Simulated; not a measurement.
**Tellurium, dhcp under LDA: from relaxation to bulk modulus**

Aim: take tellurium in the dhcp structure, relax it, solve it on a dense k-mesh, then scale the cell to 7 volumes from 88 to 112 % of the relaxed one and try a fit of the equation of state. Spin polarisation is left out. The k-meshes are 11×11×3 for the relaxation; 12×12×5 for the dense run; 10×10×4 for the volumes.

Computed with an electronic-structure code (DFT LDA (PW92), plane waves (420 eV) with PAW, scalar-relativistic; PBE-made PAW files, unless a step says otherwise).

### 1 The starting structure

It takes space group P6_3/mmc (No. 194, hexagonal). The conventional cell has a = 3.442 Å, b = 3.442 Å, c = 11.242 Å, α = 90.00°, β = 90.00°, γ = 120.00°. Around Te (site symmetry -3m) lie 12 Te at 3.44 Å. Te (site symmetry -6m2) is surrounded by 12 Te at 3.44 Å.

As a file:

```cif
data_structure
_symmetry_space_group_name_H-M 'P6_3/mmc'
_symmetry_Int_Tables_number 194
_cell_length_a 3.4421
_cell_length_b 3.4421
_cell_length_c 11.2418
_cell_angle_alpha 90.000
_cell_angle_beta 90.000
_cell_angle_gamma 120.000
_cell_volume 115.35
loop_
_atom_site_label
_atom_site_type_symbol
_atom_site_symmetry_multiplicity
_atom_site_Wyckoff_symbol
_atom_site_fract_x
_atom_site_fract_y
_atom_site_fract_z
_atom_site_occupancy
Te1 Te 2 a 0.00000 0.00000 0.00000 1
Te2 Te 2 c 0.33333 0.66667 0.25000 1
```

### 2 Relaxing cell and atoms

input.yaml

```yaml
crystal:
  lattice:
    - [3.4420649897, 0.0, 0.0]
    - [-1.7210324948, 2.9809157225, 0.0]
    - [0.0, 0.0, 11.2417842562]
  atoms:
    - { symbol: Te, position: [0.0, 0.0, 0.0] }
    - { symbol: Te, position: [0.0, 0.0, 0.5] }
    - { symbol: Te, position: [0.3333333333, 0.6666666667, 0.25] }
    - { symbol: Te, position: [0.6666666667, 0.3333333333, 0.75] }
hamiltonian:
  xc: lda
  pseudopotentials:
    kind: paw
    paw:
      Te: "pseudopotentials/Te.paw"
basis:
  ecutwfc: 420
  fft_grid_basis: typed
kpoints:
  mp_grid: { grid: [11, 11, 3], shift: [0, 0, 0] }
magnetization:
  spin_polarized: false
scf:
  occupations: { method: fermi_dirac, width: 0.1 }
relax:
  max_steps: 60
  f_tol: 0.01
  cell: {}
output:
  write_density: true
  write_potential: true
  elf: true
  volumetric_format: npy
```

Run with:

```
$ dft run input.yaml --threads 2 --pin off --max-ram 5120MiB --backend cpu --events-out ev --progress --plain --runs-dir out
```

Output:

```text
Warning: <dir> the record states the generating functional pbe (its physics header spells it `PBE`), which answers neither for hamiltonian.xc's functional nor for the lda family's — results may be inconsistent (PPs are generated against a specific XC)
Warning: RAYON_NUM_THREADS=2 ignored (pool sized by the plan → 2); use --threads N
Engine: dft, aarch64-unknown-linux-gnu
Pseudopotentials: kind: paw
Pseudopotential: Te, paw, valence charge 16, recommended cutoff 420 eV (normal), <dir>
Functional definition: SPW92
  exchange = slater_x
  correlation = pw_c
Crystal: 4 atoms, lattice volume = 115.346 Å³
Basis set: ecut = 420 eV, 2233 PW (Γ)
Bands: 39, of which v1, the nominal top of the filled ones, is band 32 counted from 1 (31 counted from 0)
Symmetry: 24 space group operations
Space group: P63/mmc (ITA 194), of the structure as read, at distance tolerance 4.9e-5 Å
k-points: 32 of 363
Non-local potential: Te, projectors of the file, l = 0: 2, l = 1: 2, l = 2: 2, l = 3: 2
PAW form: soft (Blöchl's): semilocal exchange-correlation on the pseudo side does not see the compensation charge
PAW frozen core: Te, regenerated for the run's functional, and the local potential with it (the file was generated under x = pbe(κ = 0.804, μ = 0.2195149727645171), c = pbe(β = 0.06672455060314922))
PAW one-centre angular grid: Te, 590 points (default); XC on 64 Gauss nodes
Initial density: superposition of atomic densities (neutral atoms: chi_scale 0, normalization atom), corrected by the library's trained network
Initial wavefunctions: pseudopotential atomic-orbital guess
Functional: x = slater, c = lda
SCF iter   1: F=—  HF=-27307.429996 eV  |F-HF|=—  |Δ(HF+E_count)|=         —  Δρ=5.08e-3  dr2=1.56e-2  ethr=1.77e-3  ⟨swp⟩=8.8  Hψ=5438  notcnv=0
preconditioner: auto → Kerker (q_TF=auto, 2.473 Å⁻¹)  [metal: Δε(μ)=0.051 eV  Ē_g=8.775 eV  σ=0.100 eV  W_gap=0.13  n_scr=38 (ndim 8)  ℏωp=16.9 eV  f_vac=0.000  D(μ)=3.24/eV (n_scr^D=26)]
SCF iter   2: F=—  HF=-27307.421492 eV  |F-HF|=—  |Δ(HF+E_count)|=   8.50e-3  Δρ=2.72e-3  dr2=4.94e-3  ethr=2.44e-5  ⟨swp⟩=2.1  Hψ=1704  notcnv=0
SCF iter   3: F=—  HF=-27307.419574 eV  |F-HF|=—  |Δ(HF+E_count)|=   1.92e-3  Δρ=4.31e-4  dr2=3.24e-4  ethr=7.71e-6  ⟨swp⟩=2.5  Hψ=2300  notcnv=0
SCF iter   4: F=—  HF=-27307.419452 eV  |F-HF|=—  |Δ(HF+E_count)|=   1.22e-4  Δρ=1.17e-4  dr2=2.48e-5  ethr=5.07e-7  ⟨swp⟩=2.0  Hψ=2268  notcnv=0
SCF iter   5: F=—  HF=-27307.419422 eV  |F-HF|=—  |Δ(HF+E_count)|=   3.01e-5  Δρ=4.62e-5  dr2=1.56e-6  ethr=3.88e-8  ⟨swp⟩=2.0  Hψ=2277  notcnv=0
SCF iter   6: F=—  HF=-27307.419422 eV  |F-HF|=—  |Δ(HF+E_count)|=   1.51e-7  Δρ=2.15e-5  dr2=7.10e-7  ethr=2.44e-9  ⟨swp⟩=2.0  Hψ=2283  notcnv=0
SCF iter   7: F=-27307.419421 eV  HF=-27307.419421 eV  |F-HF|=2.59e-9  |Δ(HF+E_count)|=   4.79e-7  Δρ=3.55e-6  dr2=1.46e-8  ethr=1.56e-10  ⟨swp⟩=7.2  Hψ=8459  notcnv=0
SCF 1 converged in 7 iterations: F = -27307.419421 eV  dr2 = 1.46e-8
relax step   1: F+E_penalty+E_count = -27307.41942115 eV  Δ(F+E_penalty+E_count) = +0.000e0 eV  max|allowed force component| = 1.446e-18 eV/Å  Δτ_max = 0.0000 Å  P = -4.751 GPa  Ω = 115.346 Å³  (7 SCF iters, dr2 threshold 1.00e-7 eV, accepted)
Crystal: 4 atoms, lattice volume = 103.231 Å³
Basis set: ecut = 420 eV, 2015 PW (Γ)
Initial density: handed on by an earlier stage of this run
Initial wavefunctions: those handed on with the density
iter 1 solved again at ethr=3.75e-6 eV; its pass at ethr=3.10e-3 eV (dr2=2.40e-3 eV) is discarded
SCF iter   1: F=—  HF=-27307.592980 eV  |F-HF|=—  |Δ(HF+E_count)|=         —  Δρ=1.53e-3  dr2=2.03e-3  ethr=3.75e-6  ⟨swp⟩=2.3  Hψ=7412  notcnv=0
preconditioner: auto → Kerker (q_TF=auto, 2.519 Å⁻¹)  [metal: Δε(μ)=0.016 eV  Ē_g=9.256 eV  σ=0.100 eV  W_gap=0.04  n_scr=38 (ndim 8)  ℏωp=17.9 eV  f_vac=0.000  D(μ)=2.68/eV (n_scr^D=6)]
SCF iter   2: F=—  HF=-27307.592718 eV  |F-HF|=—  |Δ(HF+E_count)|=   2.62e-4  Δρ=9.89e-4  dr2=8.92e-4  ethr=3.17e-6  ⟨swp⟩=1.0  Hψ=1248  notcnv=0
SCF iter   3: F=—  HF=-27307.592573 eV  |F-HF|=—  |Δ(HF+E_count)|=   1.45e-4  Δρ=1.40e-4  dr2=2.45e-5  ethr=1.39e-6  ⟨swp⟩=2.0  Hψ=1561  notcnv=0
SCF iter   4: F=—  HF=-27307.592570 eV  |F-HF|=—  |Δ(HF+E_count)|=   2.64e-6  Δρ=4.96e-5  dr2=2.76e-6  ethr=3.83e-8  ⟨swp⟩=2.5  Hψ=1578  notcnv=0
SCF iter   5: F=-27307.592570 eV  HF=-27307.592570 eV  |F-HF|=1.38e-8  |Δ(HF+E_count)|=   2.19e-7  Δρ=8.54e-6  dr2=8.77e-8  ethr=6.25e-10  ⟨swp⟩=9.7  Hψ=8338  notcnv=0
SCF 2 converged in 5 iterations: F = -27307.592570 eV  dr2 = 8.77e-8
relax step   2: F+E_penalty+E_count = -27307.59256978 eV  Δ(F+E_penalty+E_count) = -1.731e-1 eV  max|allowed force component| = 1.590e-18 eV/Å  Δτ_max = 0.0000 Å  P = +1.618 GPa  Ω = 103.231 Å³  energy of the carried Pulay correction = +3.651e-3 eV  (5 SCF iters, dr2 threshold 4.00e-7 eV, accepted)
Crystal: 4 atoms, lattice volume = 105.146 Å³
Basis set: ecut = 420 eV, 2063 PW (Γ)
iter 1 solved again at ethr=5.51e-7 eV; its pass at ethr=3.10e-3 eV (dr2=3.53e-4 eV) is discarded
SCF iter   1: F=—  HF=-27307.629547 eV  |F-HF|=—  |Δ(HF+E_count)|=         —  Δρ=6.34e-4  dr2=3.24e-4  ethr=5.51e-7  ⟨swp⟩=2.1  Hψ=8060  notcnv=0
preconditioner: auto → Kerker (q_TF=auto, 2.512 Å⁻¹)  [metal: Δε(μ)=0.013 eV  Ē_g=9.167 eV  σ=0.100 eV  W_gap=0.03  n_scr=38 (ndim 8)  ℏωp=17.7 eV  f_vac=0.000  D(μ)=2.96/eV (n_scr^D=24)]
SCF iter   2: F=—  HF=-27307.629516 eV  |F-HF|=—  |Δ(HF+E_count)|=   3.02e-5  Δρ=3.97e-4  dr2=1.33e-4  ethr=5.07e-7  ⟨swp⟩=1.0  Hψ=1248  notcnv=0
SCF iter   3: F=—  HF=-27307.629503 eV  |F-HF|=—  |Δ(HF+E_count)|=   1.35e-5  Δρ=4.17e-5  dr2=2.01e-6  ethr=2.07e-7  ⟨swp⟩=2.1  Hψ=1491  notcnv=0
SCF iter   4: F=-27307.629503 eV  HF=-27307.629503 eV  |F-HF|=6.78e-8  |Δ(HF+E_count)|=   5.51e-8  Δρ=1.14e-5  dr2=1.74e-7  ethr=6.25e-10  ⟨swp⟩=9.2  Hψ=8294  notcnv=0
SCF 3 converged in 4 iterations: F = -27307.629503 eV  dr2 = 1.74e-7
relax step   3: F+E_penalty+E_count = -27307.62950281 eV  Δ(F+E_penalty+E_count) = -3.693e-2 eV  max|allowed force component| = 1.301e-18 eV/Å  Δτ_max = 0.0000 Å  P = +0.334 GPa  Ω = 105.146 Å³  energy of the carried Pulay correction = +3.032e-3 eV  (4 SCF iters, dr2 threshold 4.00e-7 eV, accepted)
[... from here on, the SCF cycles and remarks between the steps are left out ...]
relax step   4: F+E_penalty+E_count = -27307.81126699 eV  Δ(F+E_penalty+E_count) = -1.818e-1 eV  max|allowed force component| = 3.108e-18 eV/Å  Δτ_max = 0.0000 Å  P = +0.380 GPa  Ω = 106.442 Å³  energy of the carried Pulay correction = +2.634e-3 eV  (5 SCF iters, dr2 threshold 4.00e-7 eV, accepted)
relax step   5: F+E_penalty+E_count = -27308.02785504 eV  Δ(F+E_penalty+E_count) = -2.166e-1 eV  max|allowed force component| = 2.891e-18 eV/Å  Δτ_max = 0.0000 Å  P = +2.180 GPa  Ω = 105.979 Å³  energy of the carried Pulay correction = +2.792e-3 eV  (5 SCF iters, dr2 threshold 4.00e-7 eV, accepted)
relax step   6: F+E_penalty+E_count = -27308.25958834 eV  Δ(F+E_penalty+E_count) = -2.317e-1 eV  max|allowed force component| = 1.446e-18 eV/Å  Δτ_max = 0.0000 Å  P = +2.526 GPa  Ω = 109.229 Å³  energy of the carried Pulay correction = +1.806e-3 eV  (6 SCF iters, dr2 threshold 4.00e-7 eV, accepted)
relax step   7: F+E_penalty+E_count = -27308.35763218 eV  Δ(F+E_penalty+E_count) = -9.804e-2 eV  max|allowed force component| = 6.216e-18 eV/Å  Δτ_max = 0.0000 Å  P = +1.161 GPa  Ω = 114.488 Å³  energy of the carried Pulay correction = +2.988e-4 eV  (5 SCF iters, dr2 threshold 4.00e-7 eV, accepted)
relax step   8: F+E_penalty+E_count = -27308.36319182 eV  Δ(F+E_penalty+E_count) = -5.560e-3 eV  max|allowed force component| = 8.240e-18 eV/Å  Δτ_max = 0.0000 Å  P = -0.290 GPa  Ω = 116.762 Å³  energy of the carried Pulay correction = -3.233e-4 eV  (5 SCF iters, dr2 threshold 4.00e-7 eV, accepted)
relax step   9: F+E_penalty+E_count = -27308.36407010 eV  Δ(F+E_penalty+E_count) = -8.783e-4 eV  max|allowed force component| = 5.638e-18 eV/Å  Δτ_max = 0.0000 Å  P = +0.006 GPa  Ω = 116.411 Å³  energy of the carried Pulay correction = -2.280e-4 eV  (4 SCF iters, dr2 threshold 4.00e-7 eV, accepted)
relax step  10: F+E_penalty+E_count = -27308.37717834 eV  Δ(F+E_penalty+E_count) = -1.311e-2 eV  max|allowed force component| = 5.349e-18 eV/Å  Δτ_max = 0.0000 Å  P = +0.256 GPa  Ω = 116.411 Å³  stress off target by 3.98e-1 GPa  SCF on the basis re-selected at this cell (its energy is not comparable with the rows above)  (6 SCF iters)
relax step  11: F+E_penalty+E_count = -27308.37972839 eV  Δ(F+E_penalty+E_count) = -2.550e-3 eV  max|allowed force component| = 4.915e-18 eV/Å  Δτ_max = 0.0000 Å  P = +0.083 GPa  Ω = 117.291 Å³  energy of the carried Pulay correction = -2.224e-4 eV  (4 SCF iters, dr2 threshold 3.95e-7 eV, accepted)
relax step  12: F+E_penalty+E_count = -27308.38006427 eV  Δ(F+E_penalty+E_count) = -3.359e-4 eV  max|allowed force component| = 1.272e-17 eV/Å  Δτ_max = 0.0000 Å  P = +0.016 GPa  Ω = 117.676 Å³  energy of the carried Pulay correction = -3.184e-4 eV  (4 SCF iters, dr2 threshold 4.54e-8 eV, accepted)
iter 1 solved again at ethr=1.31e-7 eV; its pass at ethr=3.10e-3 eV (dr2=8.38e-5 eV) is discarded
SCF iter   1: F=—  HF=-27308.380322 eV  |F-HF|=—  |Δ(HF+E_count)|=         —  Δρ=2.15e-4  dr2=1.22e-6  ethr=1.31e-7  ⟨swp⟩=3.3  Hψ=8417  notcnv=0
SCF iter   2: F=—  HF=-27308.380356 eV  |F-HF|=—  |Δ(HF+E_count)|=   3.37e-5  Δρ=1.09e-4  dr2=3.18e-7  ethr=1.91e-9  ⟨swp⟩=2.1  Hψ=2092  notcnv=0
SCF iter   3: F=—  HF=-27308.380367 eV  |F-HF|=—  |Δ(HF+E_count)|=   1.14e-5  Δρ=4.63e-6  dr2=1.83e-9  ethr=4.98e-10  ⟨swp⟩=1.0  Hψ=1248  notcnv=0
SCF iter   4: F=—  HF=-27308.380367 eV  |F-HF|=—  |Δ(HF+E_count)|=   1.86e-8  Δρ=6.52e-7  dr2=4.76e-10  ethr=2.85e-12  ⟨swp⟩=2.2  Hψ=2259  notcnv=0
SCF iter   5: F=-27308.380367 eV  HF=-27308.380367 eV  |F-HF|=3.64e-12  |Δ(HF+E_count)|=  1.82e-11  Δρ=1.01e-7  dr2=1.94e-11  ethr=1.00e-12  ⟨swp⟩=7.2  Hψ=7200  notcnv=0
SCF 13 converged in 5 iterations: F = -27308.380367 eV  dr2 = 1.94e-11
relax step  13: F+E_penalty+E_count = -27308.38036734 eV  Δ(F+E_penalty+E_count) = -3.031e-4 eV  max|allowed force component| = 1.156e-17 eV/Å  Δτ_max = 0.0000 Å  P = +0.015 GPa  Ω = 117.676 Å³  stress off target by 3.34e-2 GPa  SCF on the basis re-selected at this cell (its energy is not comparable with the rows above)  (5 SCF iters)
basis re-selected at this cell: Δ(F+E_penalty+E_count) = -3.031e-4 eV, ΔP = -0.000 GPa vs the last step (what re-selecting the basis moved, of the pressure what is left beyond the Pulay correction that the steps carried, after the strain that the cell walked since its last selection, with what the two solves' SCF thresholds leave and, on support functions, any second-order correction that the steps lacked; it is no measure of the basis error at this ecutwfc). This SCF's stress stands 3.34e-2 GPa from its target on what of the cell is left free (relax.cell.stress_tol is 5.00e-2 GPa) and its largest allowed force component is 1.16e-17 eV/Å (relax.f_tol is 1.00e-2 eV/Å): within both
SCF converged after 5 iterations
Free energy (F): -27308.380367 eV
Harris-Foulkes:  -27308.380367 eV  (|F-HF|=3.64e-12)
Internal energy: -27308.284823 eV  (E = F + TS)
E sigma→0 (E₀):  -27308.332595 eV
Entropy (-TS):   -0.095544 eV (-23.886 meV/atom)
Fermi energy:    10.619546 eV
--- Per-component energies (eV) ---
  E_band       = -951.622523
  E_kinetic    = 728.400383
  E_local      = -4447.661902  (includes V_loc(G=0)·N_el)
  E_nonlocal   = -1219.979228
  E_hartree    = 2968.053477
  E_xc         = -496.879322
  E_vxc        = -421.164649  (∫ρ·V_xc dr)
  E_paw        = -18038.316477  (= ΣΔE_a)
  E_vpaw       = -1527.323184  (= ΣTr[D̂ρ^β])
  E_aug_tail   = -0.000676  (compensation charges beyond the density's cutoff)
  E_ewald      = -6804.615723
  E_core_change = 2.714645  (= ΣΔE_core)
  E_smearing   = -0.095544  (= −TS)
  E_closure    = 0.000000  (closes the sum)
  Σ components = -27308.380367   (vs F -27308.380367, Δ=0.00e0)
--- Forces (eV/Å), atoms counted from 1 ---
  atom   1  Te     0.00000000     0.00000000    -0.00000000
  atom   2  Te     0.00000000    -0.00000000     0.00000000
  atom   3  Te     0.00000000    -0.00000000     0.00000000
  atom   4  Te    -0.00000000     0.00000000    -0.00000000
  max |Σ_I F_I| component: 1.16e-18 eV/Å
--- Stress (GPa, compression-positive) ---
        0.033372      -0.000000       0.000000
       -0.000000       0.033372      -0.000000
        0.000000      -0.000000      -0.021246
  P = ⅓ Tr σ = 0.0152 GPa (0.152 kbar)
--- Band table (eV; the first three rows and the last of 32) ---
  k-point 0: bands = ["-26.7362", "-26.7330", "-26.7261", "-26.7261", "-26.7098", "-26.7098", "-26.6674", "-26.6674", "-26.6516", "-26.6516", "-26.6269", "-26.6257", "-26.5983", "-26.5983", "-26.5924", "-26.5924", "-26.5610", "-26.5610", "-26.5541", "-26.5541", "-3.6194", "-1.7981", "-1.7176", "2.0190", "5.7847", "8.6446", "8.6446", "9.7864", "9.7864", "9.8896", "10.1184", "10.1184", "10.2522", "11.7383", "11.7383", "13.5357", "13.7756", "16.4529", "16.5285"]
  k-point 1: bands = ["-26.7354", "-26.7338", "-26.7226", "-26.7226", "-26.7146", "-26.7146", "-26.6630", "-26.6630", "-26.6553", "-26.6553", "-26.6266", "-26.6260", "-26.5964", "-26.5964", "-26.5934", "-26.5934", "-26.5594", "-26.5594", "-26.5559", "-26.5559", "-3.4084", "-2.7810", "-0.3977", "1.1185", "6.7556", "8.4365", "8.8047", "8.8047", "9.2556", "9.2556", "10.7437", "10.7437", "11.4284", "11.4284", "11.5683", "12.8569", "14.3197", "15.6890", "16.9475"]
  k-point 2: bands = ["-26.7358", "-26.7331", "-26.7262", "-26.7252", "-26.7101", "-26.7099", "-26.6666", "-26.6664", "-26.6524", "-26.6514", "-26.6266", "-26.6250", "-26.5987", "-26.5978", "-26.5934", "-26.5929", "-26.5608", "-26.5606", "-26.5546", "-26.5540", "-3.5341", "-1.7311", "-1.6485", "1.9297", "5.8720", "8.1829", "8.4149", "8.7622", "8.8912", "9.7697", "10.0121", "10.8144", "11.3045", "11.5705", "11.8956", "13.1282", "14.1470", "15.6964", "16.8003"]
  k-point 31: bands = ["-26.7328", "-26.7325", "-26.7219", "-26.7202", "-26.7124", "-26.7115", "-26.6565", "-26.6533", "-26.6521", "-26.6520", "-26.6213", "-26.6185", "-26.6073", "-26.6062", "-26.5993", "-26.5978", "-26.5582", "-26.5572", "-26.5566", "-26.5562", "-1.0424", "-0.8653", "-0.5206", "-0.4947", "5.0419", "5.1540", "5.4487", "6.7680", "6.9595", "7.3990", "8.5617", "9.2334", "11.2248", "12.6043", "13.0423", "13.1419", "16.4445", "17.0359", "17.9724"]
--- Relaxed structure (11 steps of the walk, 11 accepted, 2 SCFs on fresh bases) ---
  F+E_penalty+E_count = -27308.38036734 eV   max|allowed force component| = 1.156e-17 eV/Å   (the final SCF, on the basis selected at the relaxed cell)
  cell:  # Å, volume = 117.6762 Å³
    - [3.988901802266089, -3.345365650658239e-11, -4.53945407575821e-34]
    - [-1.9944509011040727, 3.4544902939806903, -4.981976674112455e-33]
    - [5.9303428052019365e-34, -1.964426054223142e-32, 8.539868849155493]
  atoms:
    - { symbol: Te, position: [-5.191002019240983e-34, -4.2525627225554735e-35, 3.0694633565759196e-35] }
    - { symbol: Te, position: [-4.092408332887175e-34, 9.224401631118781e-35, 0.5] }
    - { symbol: Te, position: [0.3333333333333333, 0.6666666666666667, 0.25] }
    - { symbol: Te, position: [0.6666666666666667, 0.3333333333333333, 0.7500000000000002] }
```

Wall time 34 s (2 threads of Arm Neoverse V2, shared host); peak memory 0.43 GiB.

The steps of the relaxation:

```
step  energy change (meV/atom)  largest force (eV/Å)  pressure (GPa)  volume (Å³/atom)
   1                      0.00                0.0000           -4.75            28.837
   2                    -43.29                0.0000            1.62            25.808
   3                    -52.52                0.0000            0.33            26.286
   4                    -97.96                0.0000            0.38            26.610
   5                   -152.11                0.0000            2.18            26.495
   6                   -210.04                0.0000            2.53            27.307
   7                   -234.55                0.0000            1.16            28.622
   8                   -235.94                0.0000           -0.29            29.191
   9                   -236.16                0.0000            0.01            29.103
  10                   -239.44                0.0000            0.26            29.103
  11                   -240.08                0.0000            0.08            29.323
  12                   -240.16                0.0000            0.02            29.419
  13                   -240.24                0.0000            0.02            29.419
```

Steps that repeat a cell are solved on a basis chosen anew, so their changes of energy are no gain of the relaxation.

Changes in the cell that was computed:

|  | before | after | change |
| --- | --- | --- | --- |
| a (Å) | 3.442 | 3.989 | +15.9 % |
| b (Å) | 3.442 | 3.989 | +15.9 % |
| c (Å) | 11.242 | 8.540 | -24.0 % |
| volume (Å³/atom) | 28.837 | 29.419 | +2.0 % |
| shortest distance (Å) | 3.442 | 3.140 | -8.8 % |
| space group (spins left aside) | P6_3/mmc | P6_3/mmc | same |

### 3 Single point on a dense mesh

input.yaml

```yaml
crystal:
  lattice:
    - [3.9889018023, 0.0, 0.0]
    - [-1.9944509011, 3.454490294, 0.0]
    - [0.0, 0.0, 8.5398688492]
  atoms:
    - { symbol: Te, position: [1.0, 1.0, 0.0] }
    - { symbol: Te, position: [1.0, 0.0, 0.5] }
    - { symbol: Te, position: [0.3333333333, 0.6666666667, 0.25] }
    - { symbol: Te, position: [0.6666666667, 0.3333333333, 0.75] }
hamiltonian:
  xc: lda
  pseudopotentials:
    kind: paw
    paw:
      Te: "pseudopotentials/Te.paw"
basis:
  ecutwfc: 420
  fft_grid_basis: typed
kpoints:
  mp_grid: { grid: [12, 12, 5], shift: [0, 0, 0] }
magnetization:
  spin_polarized: false
scf:
  occupations: { method: fermi_dirac, width: 0.1 }
```

Run with:

```
$ dft run input.yaml --threads 2 --pin off --max-ram 5120MiB --backend cpu --events-out ev --progress --plain --runs-dir out
```

Output, shortened:

```text
Warning: <dir> the record states the generating functional pbe (its physics header spells it `PBE`), which answers neither for hamiltonian.xc's functional nor for the lda family's — results may be inconsistent (PPs are generated against a specific XC)
Warning: RAYON_NUM_THREADS=2 ignored (pool sized by the plan → 2); use --threads N
[...]
[... 3 set-up lines as earlier in the session ...]
[...]
Crystal: 4 atoms, lattice volume = 117.676 Å³
Basis set: ecut = 420 eV, 2333 PW (Γ)
Bands: 37, of which v1, the nominal top of the filled ones, is band 32 counted from 1 (31 counted from 0)
[... 2 set-up lines as earlier in the session ...]
k-points: 57 of 720
[...]
SCF iter   1: F=—  HF=-27308.447850 eV  |F-HF|=—  |Δ(HF+E_count)|=         —  Δρ=5.11e-3  dr2=1.29e-2  ethr=1.77e-3  ⟨swp⟩=8.1  Hψ=8793  notcnv=0
[...]
SCF iter   7: F=-27308.438378 eV  HF=-27308.438378 eV  |F-HF|=1.13e-7  |Δ(HF+E_count)|=   2.21e-8  Δρ=8.89e-6  dr2=9.15e-8  ethr=1.56e-10  ⟨swp⟩=3.0  Hψ=5989  notcnv=0
[...]
SCF converged after 7 iterations
Free energy (F): -27308.438378 eV
[...]
E sigma→0 (E₀):  -27308.400356 eV
Entropy (-TS):   -0.076043 eV (-19.011 meV/atom)
Fermi energy:    10.644247 eV
[...]
```

It took 4.2 s on 2 threads of Arm Neoverse V2, shared host; peak memory 0.44 GiB.

(Continued in part 2 of 2.)
